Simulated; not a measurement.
# The Sc atom: HSE06 and PBE0 against PBE, part 2 of 3

Aim: see what exact exchange does to the levels and moments, and what it costs. PBE is run first for comparison.

unnamed code, plane waves with PAW, scalar-relativistic.

**3. HSE06**

The run with HSE06.

File input.yaml:

```yaml
crystal:
  lattice:
    - [14.0, 0.0, 0.0]
    - [0.0, 14.4, 0.0]
    - [0.0, 0.0, 14.8]
  atoms:
    - { symbol: Sc, position: [0.5, 0.5, 0.5], spin: 1.0 }
  symmetry: { detect: false, time_reversal: true }
hamiltonian:
  xc: hse06
  pseudopotentials:
    kind: paw
    paw:
      Sc: "pseudopotentials/Sc.paw"
basis:
  ecutwfc: 420
  fft_grid_basis: typed
kpoints:
  mp_grid: { grid: [1, 1, 1], shift: [0, 0, 0] }
magnetization:
  spin_polarized: true
scf:
  occupations: { method: fermi_dirac, width: 0.01 }
output:
  write_density: true
  write_potential: true
  elf: true
  volumetric_format: npy
```

Launch:

```sh
$ dft run input.yaml --threads 4 --pin off --max-ram 10240MiB --backend cpu --events-out ev --progress --plain --runs-dir out
```

Log:

```text
Warning: RAYON_NUM_THREADS=4 ignored (pool sized by the plan → 4); use --threads N
Engine: dft, aarch64-unknown-linux-gnu
Pseudopotentials: kind: paw
Pseudopotential: Sc, paw, valence charge 11, recommended cutoff 420 eV (normal), <dir>
Functional definition: HSE06
  parameter a = 0.25
  parameter omega = 0.11/bohr
  exchange = pbe_x - a*pbe_x_sr(omega) + a*exact_x_sr(omega)
  correlation = pbe_c
Crystal: 1 atoms, lattice volume = 2983.680 Å³
Basis set: ecut = 420 eV, 58327 PW (Γ)
Bands: 10, of which v1, the nominal top of the filled ones, is band 6 counted from 1 (5 counted from 0)
Symmetry: 1 space group operations
k-points: 1
Non-local potential: Sc, projectors of the file, l = 0: 3, l = 1: 2, l = 2: 3, l = 3: 1
PAW form: soft (Blöchl's): semilocal exchange-correlation on the pseudo side does not see the compensation charge
PAW frozen core: Sc, regenerated for the run's functional, and the local potential with it (the file was generated under x = pbe(κ = 0.804, μ = 0.2195149727645171), c = pbe(β = 0.06672455060314922))
PAW one-centre angular grid: Sc, 590 points (default); XC on 64 Gauss nodes
Initial density: superposition of atomic densities (neutral atoms: chi_scale 0, normalization atom)
Starting moments: Σ|m| = 1 μB on 1 of 1 site
Initial wavefunctions: pseudopotential atomic-orbital guess
Functional: x = pbe(κ = 0.804, μ = 0.2195149727645171), c = pbe(β = 0.06672455060314922), warm-up for x = pbe(κ = 0.804, μ = 0.2195149727645171) + 0.25 (exact − pbe) at short range (hse, ω = 0.20786987370883472 Å⁻¹), c = pbe(β = 0.06672455060314922); HSE06 as pw.x's `hse` composes it (authors' and Libxc's form: `xc: wpbeh`)
iter 1 solved again at ethr=7.60e-7 eV; its pass at ethr=1.00e-1 eV (dr2=8.36e-5 eV) is discarded
SCF iter   1: F=—  HF=-2131.404773 eV  |F-HF|=—  |Δ(HF+E_count)|=         —  Δρ=1.21e-3 (↑1.15e-3 ↓1.21e-3)  dr2=4.05e-4  dr2_m=3.82e-2  M=1.000 μB ∫|m|=1.001 μB  β_m=1.00  ethr=7.60e-7  ⟨swp⟩=8.0  Hψ=163  notcnv=0
eigensolver tolerance schedule calibrated: the retry pair's looser diagonalisation under-reported the residual by θ = 0.79 (0.15/decade); ethr = c·dr2/N_el runs at the constant in force after the calibration composes with the one it found (an armed cap, an earlier calibration), c = 4.2e-2
preconditioner: auto → none  [insulator: Δε(μ)=0.534 eV  Ē_g=0.975 eV  σ=0.010 eV  W_gap=0.80  n_scr=72 (ndim 8)  ℏωp=1.2 eV  f_vac=0.894  D(μ)=80.00/eV (n_scr^D=520)]
SCF iter   2: F=—  HF=-2131.444355 eV  |F-HF|=—  |Δ(HF+E_count)|=   3.96e-2  Δρ=1.22e-4 (↑1.22e-4 ↓1.09e-4)  dr2=4.63e-5  dr2_m=3.51e-4  M=1.000 μB ∫|m|=1.005 μB  β_m=1.00  ethr=7.60e-7  ⟨swp⟩=5.5  Hψ=91  notcnv=0
SCF iter   3: F=—  HF=-2131.443509 eV  |F-HF|=—  |Δ(HF+E_count)|=   8.46e-4  Δρ=1.73e-4 (↑1.73e-4 ↓1.76e-5)  dr2=2.42e-4  dr2_m=2.01e-4  M=1.000 μB ∫|m|=1.006 μB  β_m=1.00  ethr=1.75e-7  ⟨swp⟩=5.0  Hψ=73  notcnv=0
SCF iter   4: F=—  HF=-2131.446177 eV  |F-HF|=—  |Δ(HF+E_count)|=   2.67e-3  Δρ=1.66e-3 (↑1.66e-3 ↓5.91e-5)  dr2=2.30e-2  dr2_m=1.75e-2  M=1.000 μB ∫|m|=1.008 μB  β_m=1.00  ethr=1.75e-7  ⟨swp⟩=4.0  Hψ=68  notcnv=0
SCF iter   5: F=—  HF=-2131.520446 eV  |F-HF|=—  |Δ(HF+E_count)|=   7.43e-2  Δρ=4.10e-3 (↑4.10e-3 ↓7.18e-4)  dr2=2.56e-1  dr2_m=9.07e-2  M=1.000 μB ∫|m|=1.021 μB  β_m=1.00  ethr=1.75e-7  ⟨swp⟩=6.0  Hψ=100  notcnv=0
SCF iter   6: F=—  HF=-2131.626869 eV  |F-HF|=—  |Δ(HF+E_count)|=   1.06e-1  Δρ=3.31e-3 (↑3.31e-3 ↓1.78e-3)  dr2=2.98e-1  dr2_m=2.09e-2  M=1.000 μB ∫|m|=1.038 μB  β_m=1.00  ethr=1.75e-7  ⟨swp⟩=7.0  Hψ=103  notcnv=0  defer=1
SCF iter   7: F=—  HF=-2131.657064 eV  |F-HF|=—  |Δ(HF+E_count)|=   3.02e-2  Δρ=3.10e-3 (↑3.10e-3 ↓2.01e-3)  dr2=2.95e-1  dr2_m=1.27e-2  M=1.000 μB ∫|m|=1.050 μB  β_m=1.00  ethr=1.75e-7  ⟨swp⟩=5.5  Hψ=77  notcnv=0
SCF iter   8: F=—  HF=-2131.671433 eV  |F-HF|=—  |Δ(HF+E_count)|=   1.44e-2  Δρ=3.09e-3 (↑3.09e-3 ↓2.04e-3)  dr2=2.97e-1  dr2_m=1.21e-2  M=1.000 μB ∫|m|=1.068 μB  β_m=1.00  ethr=1.75e-7  ⟨swp⟩=5.5  Hψ=73  notcnv=0
SCF iter   9: F=—  HF=-2131.677624 eV  |F-HF|=—  |Δ(HF+E_count)|=   6.19e-3  Δρ=3.05e-3 (↑3.05e-3 ↓2.02e-3)  dr2=2.93e-1  dr2_m=1.16e-2  M=1.000 μB ∫|m|=1.095 μB  β_m=1.00  ethr=1.75e-7  ⟨swp⟩=5.0  Hψ=70  notcnv=0
SCF iter  10: F=—  HF=-2131.682964 eV  |F-HF|=—  |Δ(HF+E_count)|=   5.34e-3  Δρ=3.12e-3 (↑3.12e-3 ↓2.08e-3)  dr2=3.08e-1  dr2_m=1.22e-2  M=1.000 μB ∫|m|=1.135 μB  β_m=1.00  ethr=1.75e-7  ⟨swp⟩=5.0  Hψ=69  notcnv=0
SCF iter  11: F=—  HF=-2131.686811 eV  |F-HF|=—  |Δ(HF+E_count)|=   3.85e-3  Δρ=3.08e-3 (↑3.08e-3 ↓2.07e-3)  dr2=3.06e-1  dr2_m=1.16e-2  M=1.000 μB ∫|m|=1.186 μB  β_m=1.00  ethr=1.75e-7  ⟨swp⟩=5.0  Hψ=68  notcnv=0
SCF iter  12: F=—  HF=-2131.690497 eV  |F-HF|=—  |Δ(HF+E_count)|=   3.69e-3  Δρ=2.43e-3 (↑2.43e-3 ↓1.67e-3)  dr2=2.12e-1  dr2_m=7.09e-3  M=1.000 μB ∫|m|=1.237 μB  β_m=1.00  ethr=1.75e-7  ⟨swp⟩=7.0  Hψ=96  notcnv=0
SCF iter  13: F=—  HF=-2131.695155 eV  |F-HF|=—  |Δ(HF+E_count)|=   4.66e-3  Δρ=2.13e-3 (↑2.13e-3 ↓9.77e-4)  dr2=1.55e-1  dr2_m=1.23e-2  M=1.000 μB ∫|m|=1.239 μB  β_m=1.00  ethr=1.75e-7  ⟨swp⟩=8.5  Hψ=114  notcnv=0
SCF iter  14: F=—  HF=-2131.739067 eV  |F-HF|=—  |Δ(HF+E_count)|=   4.39e-2  Δρ=3.78e-3 (↑3.78e-3 ↓1.62e-3)  dr2=4.53e-1  dr2_m=3.58e-2  M=1.000 μB ∫|m|=1.152 μB  β_m=1.00  ethr=1.75e-7  ⟨swp⟩=7.5  Hψ=105  notcnv=0
SCF iter  15: F=—  HF=-2131.692649 eV  |F-HF|=—  |Δ(HF+E_count)|=   4.64e-2  Δρ=2.85e-3 (↑2.85e-3 ↓1.80e-3)  dr2=3.17e-1  dr2_m=1.26e-2  M=1.000 μB ∫|m|=1.077 μB  β_m=1.00  ethr=1.75e-7  ⟨swp⟩=7.0  Hψ=106  notcnv=0
SCF iter  16: F=—  HF=-2131.661524 eV  |F-HF|=—  |Δ(HF+E_count)|=   3.11e-2  Δρ=2.29e-3 (↑2.29e-3 ↓1.54e-3)  dr2=2.05e-1  dr2_m=8.25e-3  M=1.000 μB ∫|m|=1.044 μB  β_m=1.00  ethr=1.75e-7  ⟨swp⟩=7.0  Hψ=100  notcnv=0
SCF iter  17: F=—  HF=-2131.647353 eV  |F-HF|=—  |Δ(HF+E_count)|=   1.42e-2  Δρ=3.30e-3 (↑3.30e-3 ↓6.16e-4)  dr2=2.26e-1  dr2_m=5.76e-2  M=1.000 μB ∫|m|=1.058 μB  β_m=1.00  ethr=1.75e-7  ⟨swp⟩=8.5  Hψ=119  notcnv=0
SCF iter  18: F=—  HF=-2131.701741 eV  |F-HF|=—  |Δ(HF+E_count)|=   5.44e-2  Δρ=4.49e-3 (↑4.49e-3 ↓1.36e-3)  dr2=5.24e-1  dr2_m=7.51e-2  M=1.000 μB ∫|m|=1.044 μB  β_m=1.00  ethr=1.75e-7  ⟨swp⟩=7.5  Hψ=104  notcnv=0
SCF iter  19: F=—  HF=-2131.618115 eV  |F-HF|=—  |Δ(HF+E_count)|=   8.36e-2  Δρ=1.56e-3 (↑1.56e-3 ↓9.29e-4)  dr2=8.64e-2  dr2_m=6.79e-3  M=1.000 μB ∫|m|=1.146 μB  β_m=1.00  ethr=1.75e-7  ⟨swp⟩=8.0  Hψ=119  notcnv=0
SCF iter  20: F=—  HF=-2131.639499 eV  |F-HF|=—  |Δ(HF+E_count)|=   2.14e-2  Δρ=1.42e-3 (↑1.42e-3 ↓6.00e-4)  dr2=4.96e-2  dr2_m=8.81e-3  M=1.000 μB ∫|m|=1.307 μB  β_m=1.00  ethr=1.75e-7  ⟨swp⟩=7.0  Hψ=105  notcnv=0
SCF iter  21: F=—  HF=-2131.697669 eV  |F-HF|=—  |Δ(HF+E_count)|=   5.82e-2  Δρ=2.25e-3 (↑2.25e-3 ↓1.07e-3)  dr2=1.40e-1  dr2_m=1.39e-2  M=1.000 μB ∫|m|=1.409 μB  β_m=1.00  ethr=1.75e-7  ⟨swp⟩=7.0  Hψ=100  notcnv=0
SCF iter  22: F=—  HF=-2131.710977 eV  |F-HF|=—  |Δ(HF+E_count)|=   1.33e-2  Δρ=2.25e-3 (↑2.25e-3 ↓1.19e-3)  dr2=1.53e-1  dr2_m=9.74e-3  M=1.000 μB ∫|m|=1.468 μB  β_m=1.00  ethr=1.75e-7  ⟨swp⟩=6.5  Hψ=90  notcnv=0
SCF iter  23: F=—  HF=-2131.716929 eV  |F-HF|=—  |Δ(HF+E_count)|=   5.95e-3  Δρ=2.21e-3 (↑2.21e-3 ↓1.31e-3)  dr2=1.68e-1  dr2_m=6.96e-3  M=1.000 μB ∫|m|=1.493 μB  β_m=1.00  ethr=1.75e-7  ⟨swp⟩=6.0  Hψ=81  notcnv=0
SCF iter  24: F=—  HF=-2131.731331 eV  |F-HF|=—  |Δ(HF+E_count)|=   1.44e-2  Δρ=2.48e-3 (↑2.48e-3 ↓1.52e-3)  dr2=2.21e-1  dr2_m=7.63e-3  M=1.000 μB ∫|m|=1.490 μB  β_m=1.00  ethr=1.75e-7  ⟨swp⟩=5.5  Hψ=79  notcnv=0
SCF iter  25: F=—  HF=-2131.687518 eV  |F-HF|=—  |Δ(HF+E_count)|=   4.38e-2  Δρ=1.76e-3 (↑1.76e-3 ↓1.27e-3)  dr2=1.33e-1  dr2_m=2.25e-3  M=1.000 μB ∫|m|=1.464 μB  β_m=0.30  ethr=1.75e-7  ⟨swp⟩=8.0  Hψ=113  notcnv=0
Mixer restart at iter 25: flushing history
spin-set hold released at iteration 25 (site moments' squared step at or under half its running peak, from the soft ceiling on): the magnetisation degrees of freedom join the quasi-Newton model from the next iteration; the mixer history was flushed
SCF iter  26: F=—  HF=-2131.663227 eV  |F-HF|=—  |Δ(HF+E_count)|=   2.43e-2  Δρ=7.90e-4 (↑2.55e-4 ↓7.90e-4)  dr2=1.36e-2  dr2_m=3.11e-3  M=1.000 μB ∫|m|=1.505 μB  β_m=0.36  ethr=1.75e-7  ⟨swp⟩=7.0  Hψ=98  notcnv=0
SCF iter  27: F=—  HF=-2131.668613 eV  |F-HF|=—  |Δ(HF+E_count)|=   5.39e-3  Δρ=7.27e-4 (↑7.27e-4 ↓4.24e-4)  dr2=1.63e-3  dr2_m=8.81e-3  M=1.000 μB ∫|m|=1.542 μB  β_m=0.68  ethr=1.75e-7  ⟨swp⟩=5.5  Hψ=70  notcnv=0
SCF iter  28: F=—  HF=-2131.681639 eV  |F-HF|=—  |Δ(HF+E_count)|=   1.30e-2  Δρ=7.32e-4 (↑7.32e-4 ↓1.87e-4)  dr2=7.14e-3  dr2_m=5.19e-3  M=1.000 μB ∫|m|=1.556 μB  β_m=0.76  ethr=1.75e-7  ⟨swp⟩=7.0  Hψ=104  notcnv=0
SCF iter  29: F=—  HF=-2131.686895 eV  |F-HF|=—  |Δ(HF+E_count)|=   5.26e-3  Δρ=4.00e-4 (↑4.00e-4 ↓1.09e-4)  dr2=3.81e-3  dr2_m=1.29e-3  M=1.000 μB ∫|m|=1.598 μB  β_m=0.61  ethr=1.75e-7  ⟨swp⟩=7.5  Hψ=108  notcnv=0
SCF iter  30: F=—  HF=-2131.687296 eV  |F-HF|=—  |Δ(HF+E_count)|=   4.01e-4  Δρ=1.25e-4 (↑1.25e-4 ↓3.45e-5)  dr2=3.23e-4  dr2_m=1.16e-4  M=1.000 μB ∫|m|=1.599 μB  β_m=0.81  ethr=1.75e-7  ⟨swp⟩=6.5  Hψ=90  notcnv=0
SCF iter  31: F=—  HF=-2131.687558 eV  |F-HF|=—  |Δ(HF+E_count)|=   2.63e-4  Δρ=2.77e-5 (↑2.07e-5 ↓2.77e-5)  dr2=3.42e-5  dr2_m=9.26e-6  M=1.000 μB ∫|m|=1.611 μB  β_m=0.90  ethr=1.75e-7  ⟨swp⟩=5.0  Hψ=68  notcnv=0
SCF iter  32: F=-2131.687581 eV  HF=-2131.687583 eV  |F-HF|=1.11e-6  |Δ(HF+E_count)|=   2.42e-5  Δρ=1.74e-5 (↑1.74e-5 ↓8.72e-6)  dr2=8.47e-6  dr2_m=2.30e-6  M=1.000 μB ∫|m|=1.614 μB  ethr=1.30e-7  ⟨swp⟩=4.5  Hψ=57  notcnv=0
SCF 1 stopped early in 32 iterations: F = -2131.687581 eV  dr2 = 8.47e-6
Initial density: handed on by an earlier stage of this run
Starting moments: Σ|m| = 1 μB on 1 of 1 site; this step starts from the density that it was given
Initial wavefunctions: those handed on with the density
Functional: x = pbe(κ = 0.804, μ = 0.2195149727645171) + 0.25 (exact − pbe) at short range (hse, ω = 0.20786987370883472 Å⁻¹), c = pbe(β = 0.06672455060314922); HSE06 as pw.x's `hse` composes it (authors' and Libxc's form: `xc: wpbeh`)
Exchange kernel: α = 0.2500, screened, ω = 0.2079 Å⁻¹, Wigner–Seitz truncation, v(0) = 1021.6430 eV·Å³, q-mesh 1×1×1, nearest image of the exchange supercell L = 14.00 Å, pair-density grid 64×72×72, without the augmentation charges, whose exchange is taken in its separable form (sized by the pseudopotential files, 96×100×100 at the most)
Frozen-core exchange: fock
SCF iter   1: F=—  HF=-2132.329943 eV  |F-HF|=—  |Δ(HF+E_count)|=         —  Δρ=2.90e-4 (↑2.40e-4 ↓2.90e-4)  dr2=6.54e-3  dr2_m=9.93e-4  M=1.000 μB ∫|m|=1.550 μB  β_m=0.30  ethr=7.70e-7  ⟨swp⟩=16.5  Hψ=166  notcnv=1
preconditioner: auto → none  [insulator: Δε(μ)=2.410 eV  Ē_g=2.952 eV  σ=0.010 eV  W_gap=1.00  n_scr=72 (ndim 8)  ℏωp=1.2 eV  f_vac=0.894  D(μ)=0.00/eV (n_scr^D=0)]
SCF iter   2: F=—  HF=-2132.340376 eV  |F-HF|=—  |Δ(HF+E_count)|=   1.04e-2  Δρ=3.32e-4 (↑2.58e-4 ↓3.32e-4)  dr2=4.31e-3  dr2_m=1.53e-3  M=1.000 μB ∫|m|=1.507 μB  β_m=0.63  ethr=7.70e-7  ⟨swp⟩=6.0  Hψ=77  notcnv=0  defer=1
SCF iter   3: F=—  HF=-2132.346346 eV  |F-HF|=—  |Δ(HF+E_count)|=   5.97e-3  Δρ=1.78e-4 (↑1.78e-4 ↓1.72e-4)  dr2=6.32e-4  dr2_m=6.58e-4  M=1.000 μB ∫|m|=1.465 μB  β_m=0.81  ethr=7.70e-7  ⟨swp⟩=7.0  Hψ=101  notcnv=0  defer=5
SCF iter   4: F=—  HF=-2132.349804 eV  |F-HF|=—  |Δ(HF+E_count)|=   3.46e-3  Δρ=9.70e-5 (↑7.02e-5 ↓9.70e-5)  dr2=6.57e-4  dr2_m=1.13e-4  M=1.000 μB ∫|m|=1.424 μB  β_m=0.77  ethr=7.70e-7  ⟨swp⟩=5.5  Hψ=75  notcnv=0  defer=1
SCF iter   5: F=—  HF=-2132.351225 eV  |F-HF|=—  |Δ(HF+E_count)|=   1.42e-3  Δρ=3.54e-5 (↑3.54e-5 ↓2.56e-5)  dr2=5.78e-5  dr2_m=2.21e-5  M=1.000 μB ∫|m|=1.386 μB  β_m=0.89  ethr=7.70e-7  ⟨swp⟩=11.0  Hψ=107  notcnv=0
SCF iter   6: F=-2132.351734 eV  HF=-2132.351733 eV  |F-HF|=1.18e-6  |Δ(HF+E_count)|=   5.08e-4  Δρ=8.75e-6 (↑8.75e-6 ↓5.58e-6)  dr2=4.57e-6  dr2_m=8.28e-7  M=1.000 μB ∫|m|=1.353 μB  ethr=1.69e-7  ⟨swp⟩=7.5  Hψ=87  notcnv=0
SCF 2 stopped early in 6 iterations: F = -2132.351734 eV  dr2 = 4.57e-6
hybrid outer 1: dexx = +5.630e-2 eV, tail = 3.22e-5 eV
Exchange kernel: α = 0.2500, screened, ω = 0.2079 Å⁻¹, Wigner–Seitz truncation, v(0) = 1021.6430 eV·Å³, q-mesh 1×1×1, nearest image of the exchange supercell L = 14.00 Å, pair-density grid 64×72×72, without the augmentation charges, whose exchange is taken in its separable form (sized by the pseudopotential files, 96×100×100 at the most)
Frozen-core exchange: fock
SCF iter   1: F=—  HF=-2132.351236 eV  |F-HF|=—  |Δ(HF+E_count)|=         —  Δρ=1.36e-5 (↑9.05e-6 ↓1.36e-5)  dr2=7.65e-6  dr2_m=2.75e-6  M=1.000 μB ∫|m|=1.350 μB  β_m=0.30  ethr=1.46e-6  ⟨swp⟩=5.5  Hψ=60  notcnv=0
preconditioner: auto → none  [insulator: Δε(μ)=2.151 eV  Ē_g=2.772 eV  σ=0.010 eV  W_gap=1.00  n_scr=72 (ndim 8)  ℏωp=1.2 eV  f_vac=0.894  D(μ)=0.00/eV (n_scr^D=0)]
SCF iter   2: F=—  HF=-2132.351244 eV  |F-HF|=—  |Δ(HF+E_count)|=   8.65e-6  Δρ=9.01e-6 (↑4.12e-6 ↓9.01e-6)  dr2=2.93e-6  dr2_m=9.43e-7  M=1.000 μB ∫|m|=1.349 μB  β_m=0.46  ethr=4.86e-8  ⟨swp⟩=2.5  Hψ=35  notcnv=0
SCF iter   3: F=—  HF=-2132.351247 eV  |F-HF|=—  |Δ(HF+E_count)|=   2.55e-6  Δρ=3.00e-6 (↑2.11e-6 ↓3.00e-6)  dr2=5.76e-7  dr2_m=9.07e-8  M=1.000 μB ∫|m|=1.349 μB  β_m=0.61  ethr=2.29e-8  ⟨swp⟩=3.5  Hψ=35  notcnv=0
SCF iter   4: F=-2132.351247 eV  HF=-2132.351247 eV  |F-HF|=5.98e-8  |Δ(HF+E_count)|=   2.78e-7  Δρ=1.58e-6 (↑1.16e-6 ↓1.58e-6)  dr2=9.87e-8  dr2_m=3.67e-8  M=1.000 μB ∫|m|=1.349 μB  ethr=4.71e-9  ⟨swp⟩=4.0  Hψ=38  notcnv=0
SCF 3 converged in 4 iterations: F = -2132.351247 eV  dr2 = 9.87e-8
hybrid outer 2: dexx = +1.005e-5 eV, tail = 3.25e-7 eV, Δε = 2.52e-3 eV (about 4.20e-4 eV left of the loop's levels)
WARN: The output density's exchange-correlation potential varies sharply where the density is thin. Do not read a vacuum level from v_tot or v_xc, or from such a field of the output density. On a cell that repeats whose density bears no net charge and no dipole along the vacuum's axis use v_es (v_loc + v_h of the components); under efield.dipole_correction with no amplitude use v_es + v_field, which holds any external_charges[].barrier, or the levels of the report's work_function block, which leave it out; under a non-zero efield.amplitude the vacuum is tilted and has no level; on a cell that repeats and bears such a dipole with no correction it is tilted too, and efield.dipole_correction with no amplitude gives each side of its ramp a level where efield: is served; in a cell that repeats whose density bears a net charge (total_charge, or a fill off its count) it is curved and has none; of a slab under crystal.periodic whose density bears no net charge use v_es, which has a level on each side, short of where the two are joined; of another it falls or rises all the way out and has none; of a slab beside external_charges read slab_vacuum_level instead, which it has where they leave it neutral. The grid or the basis barely resolves most such structure, and the values can differ between equally converged runs; as a rule a tighter scf.convergence.dr2_threshold does not remove it. Where the density itself ripples (under the LDA too) a higher basis.ecutwfc lessens it. The files hold the spikes' plane waves up to the density's cutoff. Files: v_tot_of_output_density and the like, and their columns of v_z.tsv (output.write_potential); v_xc_of_output_density and the like, and their columns of v_comp_z.tsv (output.write_potential_components). Measured: with its Gaussian average of σ = 0.25 Å subtracted twice, the exchange-correlation potential is over 0.1 eV at 7163 of the grid points where the equally averaged density (valence and model cores) is under 1e-3 e/Å³, and 3.00 eV at the most among them, at an averaged density of 1.4e-5 e/Å³. The input density's (outcome.potential() and, of a run that writes arrays, v_tot and v_xc) is over 0.1 eV, so measured, at 7116 points of its own thin density, 3.00 eV at the most. See output.write_potential in the manual, Limitations
this state was not tested for a lower state beside it, because the functional holds exact exchange (a hybrid, or Hartree-Fock), whose exchange loop this test does not read (fock_operator); the stability check (scf.self_checks: high) cannot read this state: a pseudopotential is PAW: the check reads norm-conserving sets alone
hybrid SCF converged: 2 outer / 10 inner (+32 warm-up), last move |dexx| = 1.01e-5 eV, tail = 3.25e-7 eV
Magnetization: 1.0000 μB (6.0000 up, 5.0000 down)
Absolute magnetization: 1.3442 μB (∫|ρ↑−ρ↓|, with the PAW one-centre terms)
Spin contamination: 0.0859 ħ² per cell (⟨S²⟩ above its minimum at these occupations)
Per-site moments (μB) at R_I (Å): [(1.000047246735674, 5.775)]
Free energy (F): -2132.351247 eV
Frozen-core exchange: fock
Harris-Foulkes:  -2132.351247 eV  (|F-HF|=5.98e-8)
Internal energy: -2132.351247 eV  (E = F + TS)
E sigma→0 (E₀):  -2132.351247 eV
Fermi energy:    -3.015485 eV
--- Per-component energies (eV) ---
  E_band       = -342.057405
  E_kinetic    = 253.824883
  E_local      = -2069.058062  (includes V_loc(G=0)·N_el)
  E_nonlocal   = 86.716498
  E_hartree    = 824.081824
  E_xc         = -79.763345
  E_vxc        = -97.377612  (∫ρ·V_xc dr)
  E_exx        = -33.149964  (= α·E_x^exact, valence–valence)
  E_paw        = -943.278741  (= ΣΔE_a)
  E_vpaw       = -98.022287  (= ΣTr[D̂ρ^β])
  E_aug_tail   = 0.000010  (compensation charges beyond the density's cutoff)
  E_ewald      = -171.561761
  E_core_change = -0.162589  (= ΣΔE_core)
  E_smearing   = -0.000000  (= −TS)
  E_closure    = -0.000000  (closes the sum)
  Σ components = -2132.351247   (vs F -2132.351247, Δ=4.55e-13)
--- Band table (eV) ---
  k-point 0 ↑: bands = ["-58.7758", "-35.8760", "-35.8389", "-35.8387", "-4.6346", "-4.3004", "-1.9380", "-1.8228"]
  k-point 0 ↓: bands = ["-57.9378", "-35.6836", "-34.5400", "-34.5388", "-4.0929", "-1.6528", "-1.5240", "-1.5236"]
  guard bands above this table: 2 of the run's 10 bands. The solve was not asked for them (output.publish_guard_bands: true or output.eigenvalues: true publishes all)
```

It took 21 s on 4 threads of Arm Neoverse V2, shared host; peak memory 2.4 GiB.

Density in a lattice plane of the grid's cell (edges 14.00 and 14.80 Å, at 0.500 of the third edge), which holds Sc. It is the smooth density of the valence electrons, not physical close to the nuclei.

Ten even steps from '0' (0.00 e/Å³) to '9' (7.48 e/Å³):
```
0000000000000000000000
0000000000000000000000
0000000000000000000000
0000000000000000000000
0000000000000000000000
0000000000000000000000
0000000000000000000000
0000000000000000000000
0000000000020000000000
0000000000494000000000
0000000000020000000000
0000000000000000000000
0000000000000000000000
0000000000000000000000
0000000000000000000000
0000000000000000000000
0000000000000000000000
0000000000000000000000
0000000000000000000000
0000000000000000000000
```
Columns run along the first of these edges and rows up along the second, over one cell in 22 and 20 even steps from the bottom left corner. Atoms in the plane (fractional): Sc at (0.50, 0.50).

Spin density (up less down) in a lattice plane of the grid's cell (edges 14.00 and 14.80 Å, at 0.500 of the third edge), which holds Sc.

Values in e/Å³, 12 rows by 12 columns:
```
 0.00  0.00  0.00  0.00  0.00  0.00  0.00  0.00  0.00  0.00  0.00  0.00
 0.00  0.00  0.00  0.00  0.00  0.00  0.00  0.00  0.00  0.00  0.00  0.00
 0.00  0.00  0.00  0.00  0.00  0.00  0.00  0.00  0.00  0.00  0.00  0.00
 0.00  0.00  0.00  0.00  0.00  0.00  0.00  0.00  0.00  0.00  0.00  0.00
 0.00  0.00  0.00  0.00  0.00  0.00 -0.03  0.00  0.00  0.00  0.00  0.00
 0.00  0.00  0.00  0.00  0.01  0.14  0.63  0.14  0.01  0.00  0.00  0.00
 0.00  0.00  0.00  0.00  0.00  0.00 -0.03  0.00  0.00  0.00  0.00  0.00
 0.00  0.00  0.00  0.00  0.00  0.00  0.00  0.00  0.00  0.00  0.00  0.00
 0.00  0.00  0.00  0.00  0.00  0.00  0.00  0.00  0.00  0.00  0.00  0.00
 0.00  0.00  0.00  0.00  0.00  0.00  0.00  0.00  0.00  0.00  0.00  0.00
 0.00  0.00  0.00  0.00  0.00  0.00  0.00  0.00  0.00  0.00  0.00  0.00
 0.00  0.00  0.00  0.00  0.00  0.00  0.00  0.00  0.00  0.00  0.00  0.00
```
Columns run along the first of these edges and rows up along the second, over one cell in 12 and 12 even steps from the bottom left corner. Atoms in the plane (fractional): Sc at (0.50, 0.50).

(Continued in part 3 of 3.)
